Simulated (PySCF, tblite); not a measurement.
# C₆H₁₅BN₂O: geometry, infrared bands and NMR shifts

Aim: predict the infrared bands and NMR shifts of C₆H₁₅BN₂O (`CNB(C)/N=C(\C)COC`).

Programs: tblite 0.8.0 and PySCF 2.14.0, with density-fitted response routines of our own. Each step states its level of theory. These are calculated values for one molecule in the gas phase, unless marked as measured. Atoms count from 0, in the outputs and in this text.

### 1 Starting geometry

25 atoms, charge 0, multiplicity 1; geometry from: force field or distance geometry start.

Bonds of the start (Å): C0–N1 1.45, N1–B2 1.53, B2–C3 1.60, B2–N4 1.51, N4–C5 1.29, C5–C6 1.51, C5–C7 1.52, C7–O8 1.40, O8–C9 1.40, C0–H10 1.12, C0–H11 1.11, C0–H12 1.10, N1–H13 1.05, C3–H14 1.10, C3–H15 1.12, C3–H16 1.11, C6–H17 1.11, C6–H18 1.12, C6–H19 1.10, C7–H20 1.11, C7–H21 1.12, C9–H22 1.11, C9–H23 1.10, C9–H24 1.11.

### 2 Relaxing the molecule with GFN2-xTB

The job: settings as JSON, then the geometry in Å.

```
{"job": {"kind": "relax", "xc": "GFN2-xTB", "basis": "xTB"}, "charge": 0, "multiplicity": 1}
C     -2.865900    -1.227500    -1.065700
N     -2.186400    -1.175200     0.213000
B     -1.579700     0.211500     0.460400
C     -2.549000     1.429100     0.847100
N     -0.146400     0.535500     0.104300
C      0.819500    -0.282800    -0.162600
C      0.670700    -1.781900    -0.097500
C      2.170600     0.314300    -0.500300
O      2.659600     1.014400     0.615300
C      3.884800     1.613900     0.290900
H     -3.730900    -0.512200    -1.090100
H     -3.277900    -2.250900    -1.225400
H     -2.176500    -0.998100    -1.887000
H     -2.879600    -1.362300     0.973400
H     -2.540800     2.192100     0.051000
H     -2.190800     1.881900     1.811400
H     -3.585700     1.062500     1.004300
H      1.642700    -2.305600    -0.226200
H      0.267500    -2.079700     0.903200
H     -0.001200    -2.130700    -0.895200
H      2.873900    -0.486800    -0.795700
H      2.023000     0.992900    -1.374100
H      3.779800     2.359300    -0.527100
H      4.256000     2.157400     1.174100
H      4.651800     0.852900     0.024300
```

Command:

```
$ OMP_NUM_THREADS=1 python probes_run.py task.json out
```

The driver reads the jobs from task.json and runs them one after another.

Standard output:

```text
step      E/eV     max force
  0    -859.74958    2.247
  1    -859.95013    1.578
  2    -860.04047    0.738
  3    -860.07520    0.408
  4    -860.09425    0.260
  5    -860.10485    0.321
  6    -860.12383    0.326
  7    -860.13631    0.266
  8    -860.14805    0.196
  9    -860.15906    0.228
 10    -860.17432    0.314
 11    -860.19423    0.383
 12    -860.21735    0.328
 13    -860.23959    0.317
 14    -860.26464    0.393
 15    -860.30717    0.492
 16    -860.38514    0.708
 17    -860.47940    0.873
 18    -860.59099    0.801
 19    -860.68951    1.039
 20    -860.73304    0.903
 21    -860.80229    0.761
 22    -860.87870    0.592
 23    -860.94528    0.634
 24    -861.01561    0.615
 25    -861.07256    0.473
 26    -861.12393    0.485
 27    -861.15916    0.519
 28    -861.19498    0.436
 29    -861.23322    0.359
 30    -861.27289    0.320
 31    -861.29224    0.319
 32    -861.31112    0.270
 33    -861.32309    0.210
 34    -861.33092    0.122
 35    -861.33488    0.138
 36    -861.33829    0.110
 37    -861.34168    0.112
 38    -861.34471    0.115
 39    -861.34746    0.098
 40    -861.35017    0.106
 41    -861.35332    0.111
 42    -861.35666    0.109
 43    -861.35973    0.120
 44    -861.36255    0.107
 45    -861.36572    0.118
 46    -861.36943    0.128
 47    -861.37323    0.108
 48    -861.37638    0.118
 49    -861.37916    0.113
 50    -861.38267    0.136
 51    -861.38780    0.175
 52    -861.39413    0.158
 53    -861.40045    0.208
 54    -861.40655    0.225
 55    -861.41383    0.212
 56    -861.42251    0.193
 57    -861.43068    0.178
 58    -861.43594    0.186
 59    -861.43821    0.213
 60    -861.44320    0.144
 61    -861.44671    0.101
 62    -861.45055    0.088
 63    -861.45244    0.089
 64    -861.45389    0.093
 65    -861.45626    0.119
 66    -861.45935    0.140
 67    -861.46259    0.107
 68    -861.46571    0.119
 69    -861.46879    0.126
 70    -861.47221    0.142
 71    -861.47572    0.152
 72    -861.47902    0.157
 73    -861.48203    0.165
 74    -861.48578    0.131
 75    -861.49042    0.167
 76    -861.49549    0.158
 77    -861.49967    0.192
 78    -861.50374    0.180
 79    -861.50746    0.154
 80    -861.51177    0.155
 81    -861.51573    0.136
 82    -861.51976    0.118
 83    -861.52152    0.109
 84    -861.52428    0.094
 85    -861.52585    0.091
 86    -861.52698    0.073
 87    -861.52776    0.057
 88    -861.52857    0.062
 89    -861.52933    0.072
 90    -861.52994    0.067
 91    -861.53058    0.050
 92    -861.53117    0.050
 93    -861.53168    0.047
 94    -861.53197    0.053
 95    -861.53228    0.048
 96    -861.53252    0.036
 97    -861.53280    0.030
 98    -861.53306    0.027
 99    -861.53327    0.025
100    -861.53346    0.031
101    -861.53367    0.029
102    -861.53392    0.035
103    -861.53415    0.038
104    -861.53434    0.029
105    -861.53450    0.029
106    -861.53469    0.029
107    -861.53488    0.035
108    -861.53505    0.031
109    -861.53520    0.033
110    -861.53538    0.031
111    -861.53570    0.032
112    -861.53608    0.048
113    -861.53643    0.048
114    -861.53679    0.036
115    -861.53716    0.034
116    -861.53753    0.042
117    -861.53785    0.051
118    -861.53813    0.052
119    -861.53842    0.047
120    -861.53876    0.037
121    -861.53929    0.069
122    -861.53981    0.074
123    -861.54035    0.053
124    -861.54081    0.045
125    -861.54113    0.040
126    -861.54136    0.031
127    -861.54161    0.033
128    -861.54189    0.032
129    -861.54220    0.042
130    -861.54248    0.042
131    -861.54271    0.046
132    -861.54292    0.034
133    -861.54315    0.030
134    -861.54333    0.024
135    -861.54345    0.026
136    -861.54355    0.030
137    -861.54364    0.024
138    -861.54373    0.019
139    -861.54383    0.025
140    -861.54393    0.031
141    -861.54405    0.031
142    -861.54419    0.022
143    -861.54432    0.025
144    -861.54444    0.026
145    -861.54457    0.023
146    -861.54471    0.025
147    -861.54486    0.028
148    -861.54498    0.022
149    -861.54508    0.017
150    -861.54516    0.017
151    -861.54523    0.016
152    -861.54529    0.016
153    -861.54534    0.017
154    -861.54539    0.014
155    -861.54544    0.015
156    -861.54549    0.016
157    -861.54553    0.013
158    -861.54558    0.018
159    -861.54564    0.023
160    -861.54573    0.024
161    -861.54584    0.020
162    -861.54599    0.023
163    -861.54618    0.031
164    -861.54647    0.035
165    -861.54686    0.041
166    -861.54730    0.038
167    -861.54765    0.033
168    -861.54790    0.028
169    -861.54806    0.025
170    -861.54817    0.026
171    -861.54826    0.021
172    -861.54836    0.021
173    -861.54842    0.019
174    -861.54847    0.018
175    -861.54850    0.017
176    -861.54854    0.017
177    -861.54859    0.013
178    -861.54863    0.013
179    -861.54866    0.010
180    -861.54868    0.010
```

The steps of the relaxation: (not every step is listed)

```
step  energy from step 0 (eV)  largest force (eV/Å)
   0                   0.0000                2.2473
   1                  -0.2005                1.5779
   2                  -0.2909                0.7382
   3                  -0.3256                0.4083
   4                  -0.3447                0.2603
   5                  -0.3553                0.3208
   6                  -0.3742                0.3264
   7                  -0.3867                0.2656
   8                  -0.3985                0.1963
  24                  -1.2660                0.6151
  40                  -1.6006                0.1056
  56                  -1.6729                0.1932
  72                  -1.7294                0.1574
  88                  -1.7790                0.0621
 104                  -1.7848                0.0289
 120                  -1.7892                0.0371
 136                  -1.7940                0.0305
 152                  -1.7957                0.0160
 168                  -1.7983                0.0277
 175                  -1.7989                0.0171
 176                  -1.7990                0.0165
 177                  -1.7990                0.0130
 178                  -1.7990                0.0130
 179                  -1.7991                0.0100
 180                  -1.7991                0.0095
```

Distances of close pairs at the start and the end, largest changes first:

```
  bond  before (Å)  after (Å)  change (Å)
 N1–B2       1.534      1.405      -0.129
 B2–N4       1.512      1.390      -0.122
 N4–C5       1.294      1.243      -0.050
N1–H13       1.046      1.008      -0.038
C3–H15       1.124      1.086      -0.037
C6–H18       1.119      1.087      -0.033
C0–H10       1.123      1.096      -0.027
C6–H17       1.112      1.087      -0.024
```

The final coordinates are the input of the step that follows.

### 3 Infrared spectrum with GFN2-xTB

The job: settings as JSON, then the geometry in Å.

```
{"job": {"kind": "ir", "xc": "GFN2-xTB", "basis": "xTB"}, "charge": 0, "multiplicity": 1}
C     -2.551336    -1.204526    -1.710215
N     -2.848135    -0.433114    -0.528767
B     -1.930041     0.215376     0.313872
C     -2.463169     1.073986     1.553539
N     -0.575305     0.237128     0.004259
C      0.579199    -0.206894     0.131207
C      0.953156    -1.422666     0.931039
C      1.730964     0.475854    -0.583373
O      2.868260     0.519601     0.248600
C      3.955125     1.171411    -0.350337
H     -2.926472    -0.713995    -2.615628
H     -2.998995    -2.202359    -1.653212
H     -1.471851    -1.310407    -1.799041
H     -3.836735    -0.323399    -0.367069
H     -2.803861     2.053063     1.222797
H     -1.692779     1.237857     2.301855
H     -3.304528     0.586214     2.040578
H      1.727156    -1.150239     1.644549
H      0.081714    -1.813465     1.449101
H      1.361443    -2.186626     0.271467
H      1.960860    -0.092174    -1.503067
H      1.424693     1.488909    -0.881985
H      3.706259     2.208618    -0.607981
H      4.765178     1.162785     0.376488
H      4.278266     0.653207    -1.262890
```

Standard output:

```text
mode    cm-1     km/mol
  1      30.1      0.37
  2      33.7      0.03
  3      53.5      0.22
  4      62.2      3.61
  5      71.4      6.19
  6      91.4      2.58
  7     111.3      0.90
  8     122.5      0.45
  9     156.0      1.26
 10     187.2      3.75
 11     187.9      1.62
 12     230.5      3.81
 13     327.7      2.88
 14     341.5      0.51
 15     357.4      1.80
 16     406.5     12.66
 17     470.6      3.81
 18     518.5     18.80
 19     529.9     39.03
 20     561.8     48.51
 21     692.9      5.01
 22     840.1     18.43
 23     872.1     68.82
 24     888.1     38.28
 25     906.6      3.87
 26     992.5     32.64
 27    1006.0     22.57
 28    1029.6     31.52
 29    1072.5     42.71
 30    1088.3      4.96
 31    1113.4     68.77
 32    1113.7     54.02
 33    1136.2      1.35
 34    1163.7     47.29
 35    1185.0     35.07
 36    1201.7     59.71
 37    1218.5     19.80
 38    1313.4     31.44
 39    1346.1     99.43
 40    1367.7     22.84
 41    1382.7     16.73
 42    1408.5      2.66
 43    1411.1     53.53
 44    1445.1    185.82
 45    1456.0      7.57
 46    1462.6     38.67
 47    1469.4      3.00
 48    1470.0      4.22
 49    1487.8      2.59
 50    1492.9      3.01
 51    1503.1     10.24
 52    1506.1     10.15
 53    1511.2      2.55
 54    1866.2    363.39
 55    2803.9     58.87
 56    2883.9     50.20
 57    2888.4     50.93
 58    2906.0     65.38
 59    2915.1     65.72
 60    2937.3     94.28
 61    3014.6     21.06
 62    3019.0     50.46
 63    3026.5     26.00
 64    3028.1     41.49
 65    3029.4     34.62
 66    3039.1      4.51
 67    3046.7     34.04
 68    3053.4     25.67
 69    3463.8      3.48
```

The strongest bands and the atoms that carry them (share of the mass-weighted mode):

```
cm⁻¹  km/mol                                 atoms
 872    68.8  H14 39 %, C3 17 %, H16 16 %, B2 16 %
1113    68.8  O8 24 %, H10 18 %, H11 18 %, C9 14 %
1346    99.4           B2 27 %, H13 20 %, H21 12 %
1445   185.8  N1 30 %, B2 22 %, H11 14 %, H10 12 %
1866   363.4                      N4 51 %, C5 45 %
2906    65.4                    H10 63 %, H11 29 %
2915    65.7                    H22 63 %, H24 32 %
2937    94.3                    H11 65 %, H10 31 %
```

### 4 Nuclear shieldings: PBE0/pcSseg-1

Settings changed since step 3:

```diff
@@ -1,2 +1,2 @@
-{"job": {"kind": "ir", "xc": "GFN2-xTB", "basis": "xTB"}, "charge": 0, "multiplicity": 1}
+{"job": {"kind": "nmr", "xc": "PBE0", "basis": "pcSseg-1"}, "charge": 0, "multiplicity": 1}
 C     -2.551336    -1.204526    -1.710215
```

Level: GIAO PBE0/pcSseg-1 NMR shielding, non-relativistic, gas phase.

Standard output:

```text
coarse grid: 20112 points
cycle   1  E = -446.5130655656  dE =  1.184e+00  |g| = 7.646e-01  |ddm| = 4.242e+00
cycle   2  E = -446.3764358247  dE =  1.366e-01  |g| = 1.130e+00  |ddm| = 1.621e+00
cycle   3  E = -446.6396025040  dE = -2.632e-01  |g| = 1.610e-01  |ddm| = 1.059e+00
cycle   4  E = -446.6446991752  dE = -5.097e-03  |g| = 6.136e-02  |ddm| = 1.509e-01
cycle   5  E = -446.6453920957  dE = -6.929e-04  |g| = 2.310e-02  |ddm| = 6.029e-02
cycle   6  E = -446.6454963760  dE = -1.043e-04  |g| = 4.073e-03  |ddm| = 2.020e-02
cycle   7  E = -446.6454996599  dE = -3.284e-06  |g| = 6.355e-04  |ddm| = 3.423e-03
final grid: 192232 points
cycle   8  E = -446.7102058101  dE = -4.685e-05  |g| = 1.303e-02  |ddm| = 3.155e-02
cycle   9  E = -446.7101854786  dE =  2.033e-05  |g| = 1.698e-02  |ddm| = 1.985e-02
cycle  10  E = -446.7102406559  dE = -5.518e-05  |g| = 1.951e-03  |ddm| = 1.170e-02
cycle  11  E = -446.7102414520  dE = -7.961e-07  |g| = 2.279e-04  |ddm| = 1.743e-03
cycle  12  E = -446.7102414545  dE = -2.487e-09  |g| = 2.050e-04  |ddm| = 3.324e-04
cycle  13  E = -446.7102414635  dE = -9.011e-09  |g| = 3.278e-05  |ddm| = 1.718e-04
cycle  14  E = -446.7102414637  dE = -2.257e-10  |g| = 6.505e-06  |ddm| = 2.947e-05
converged SCF energy = -446.7102414637

GIAO shielding tensors (ppm)
atom      isotropic    diamagn.    paramagn.     s11        s22        s33       span
  0 C      154.737     246.097     -91.360    132.220    146.500    185.490     53.269
  1 N      196.333     322.285    -125.952    161.160    205.538    222.303     61.143
  2 B       75.648     198.264    -122.615     47.728     69.259    109.959     62.231
  3 C      185.325     253.063     -67.738    174.756    186.450    194.770     20.013
  4 N     -119.693     329.051    -448.744   -381.019   -124.212    146.151    527.170
  5 C       20.922     257.477    -236.555    -57.623     -3.666    124.055    181.678
  6 C      159.492     251.937     -92.445    141.045    151.106    186.325     45.280
  7 C      101.983     252.752    -150.769     73.225     91.909    140.816     67.591
  8 O      313.347     398.602     -85.255    279.701    313.426    346.915     67.213
  9 C      125.601     240.492    -114.891     94.683     98.743    183.379     88.696
 10 H       29.018      28.942       0.075     24.141     26.788     36.124     11.983
 11 H       29.049      28.743       0.306     24.482     26.829     35.834     11.352
 12 H       29.178      33.086      -3.908     24.046     30.628     32.858      8.812
 13 H       29.960      31.916      -1.957     21.455     30.804     37.619     16.164
 14 H       31.082      30.994       0.088     27.505     28.412     37.328      9.823
 15 H       31.699      33.659      -1.960     27.088     30.362     37.648     10.561
 16 H       31.709      30.617       1.092     27.544     29.973     37.609     10.065
 17 H       28.921      30.966      -2.044     24.340     29.762     32.661      8.322
 18 H       30.380      32.766      -2.386     26.645     30.131     34.365      7.720
 19 H       29.744      30.931      -1.188     26.862     28.376     33.993      7.130
 20 H       27.687      33.357      -5.671     25.411     26.907     30.742      5.331
 21 H       27.985      34.562      -6.577     24.805     27.265     31.884      7.079
 22 H       28.318      27.639       0.679     24.535     26.007     34.414      9.879
 23 H       27.717      26.552       1.165     23.736     25.251     34.165     10.429
 24 H       28.343      26.988       1.355     24.575     26.164     34.290      9.714
```

Run time: 2.7 min. Hardware: 1 thread of Intel Xeon at 2.50GHz, shared host; peak memory 1.1 GiB.

The references, computed at this level on geometries of the same kind, shield at (ppm): 1H TMS 31.72, 13C TMS 186.9, 15N NH3 267.7, 17O H2O 336.1, 11B BF3·OEt2 100.1. Their shielding less the atom's gives the shift. The references are single molecules in the gas phase, so shifts against H2O, NH3, PH3, H3PO4 or CFCl3 are not on the usual liquid scales and can be off by tens of ppm. Atoms listed in one row are averaged.

```
        atoms                              environment  σ (ppm)  δ (ppm)  δ scaled to CDCl3
           C5                               C=N carbon     20.9    166.0              160.1
           C7                      sp3 CH2 bonded to O    102.0     84.9               81.0
           C9                methyl carbon bonded to O    125.6     61.3               57.9
           C0                methyl carbon bonded to N    154.7     32.2               29.5
           C6                            methyl carbon    159.5     27.4               24.9
           C3                methyl carbon bonded to B    185.3      1.6               -0.4
     H20, H21       hydrogen on an sp3 CH2 bonded to O    27.84     3.88               3.76
H22, H23, H24  hydrogen on a methyl carbon bonded to O    28.13     3.59               3.49
H10, H11, H12  hydrogen on a methyl carbon bonded to N    29.08     2.64               2.59
H17, H18, H19              hydrogen on a methyl carbon    29.68     2.04               2.02
          H13    hydrogen on a nitrogen bonded to C, B    29.96     1.76                  –
H14, H15, H16  hydrogen on a methyl carbon bonded to B    31.50     0.22               0.31
           N4                           imine nitrogen   -119.7    387.4                  –
           N1               nitrogen bonded to C, B, H    196.3     71.4                  –
           B2                   boron bonded to C, 2 N     75.6     24.4                  –
           O8                             ether oxygen    313.3     22.7                  –
```

The scaled column applies a straight-line fit of computed shieldings to shifts measured in CDCl3 (root-mean-square error 0.16 ppm for H, 1.9 ppm for C).

The run also stored atomic charges by several schemes (e):

```
atoms  Mulliken    IAO  Hirshfeld  ESP fit
   C0     -0.10  -0.29      -0.07    -0.10
   N1     -0.54  -0.42      -0.19    -0.59
   B2      0.46   0.26       0.16     0.59
   C3     -0.52  -0.57      -0.20    -0.69
   N4     -0.46  -0.30      -0.18    -0.66
   C5      0.01   0.21       0.11     0.65
   C6     -0.18  -0.46      -0.13    -0.43
   C7      0.11  -0.07       0.00    -0.19
   O8     -0.53  -0.39      -0.14    -0.25
   C9     -0.02  -0.20      -0.04    -0.21
```

Mayer bond orders: C0–N1 0.97, N1–B2 1.21, B2–C3 0.99, B2–N4 1.16, N4–C5 1.88, C5–C6 1.02, C5–C7 0.99, C7–O8 0.92, O8–C9 0.93.

### 5 Outcome

```
                                                              quantity                                   value
                             strongest single infrared mode (GFN2-xTB)                   1866 cm⁻¹, 363 km/mol
                                          zero-point energy (GFN2-xTB)                          132.0 kcal/mol
                                13C shifts against TMS (PBE0/pcSseg-1)  166.0, 84.9, 61.3, 32.2, 27.4, 1.6 ppm
1H shifts against TMS (PBE0/pcSseg-1, means over atoms taken as alike)  3.88, 3.59, 2.64, 2.04, 1.76, 0.22 ppm
                                15N shifts against NH3 (PBE0/pcSseg-1)                         387.4, 71.4 ppm
                           11B shifts against BF3·OEt2 (PBE0/pcSseg-1)                                24.4 ppm
                                17O shifts against H2O (PBE0/pcSseg-1)                                22.7 ppm
```

In words: Relaxing lowered the energy by 1.799 eV in 180 steps; the close pair that moved most is N1–B2, from 1.534 to 1.405 Å. No mode is imaginary among the 69: a minimum at this level. The strongest single mode, at 1866 cm⁻¹, moves mainly N4 and C5. GFN2-xTB is a fitted tight-binding method: band positions and strengths are rough. Its intensities can rank the bands wrongly. H20, H21 (mean) (hydrogen on an sp3 CH2 bonded to O) lies farthest downfield among hydrogen, at 3.88 ppm; its carbon carries O, which withdraws density. At PBE0/pcSseg-1: Shielding is most anisotropic at N4 (span 527 ppm, paramagnetic term -449 ppm).
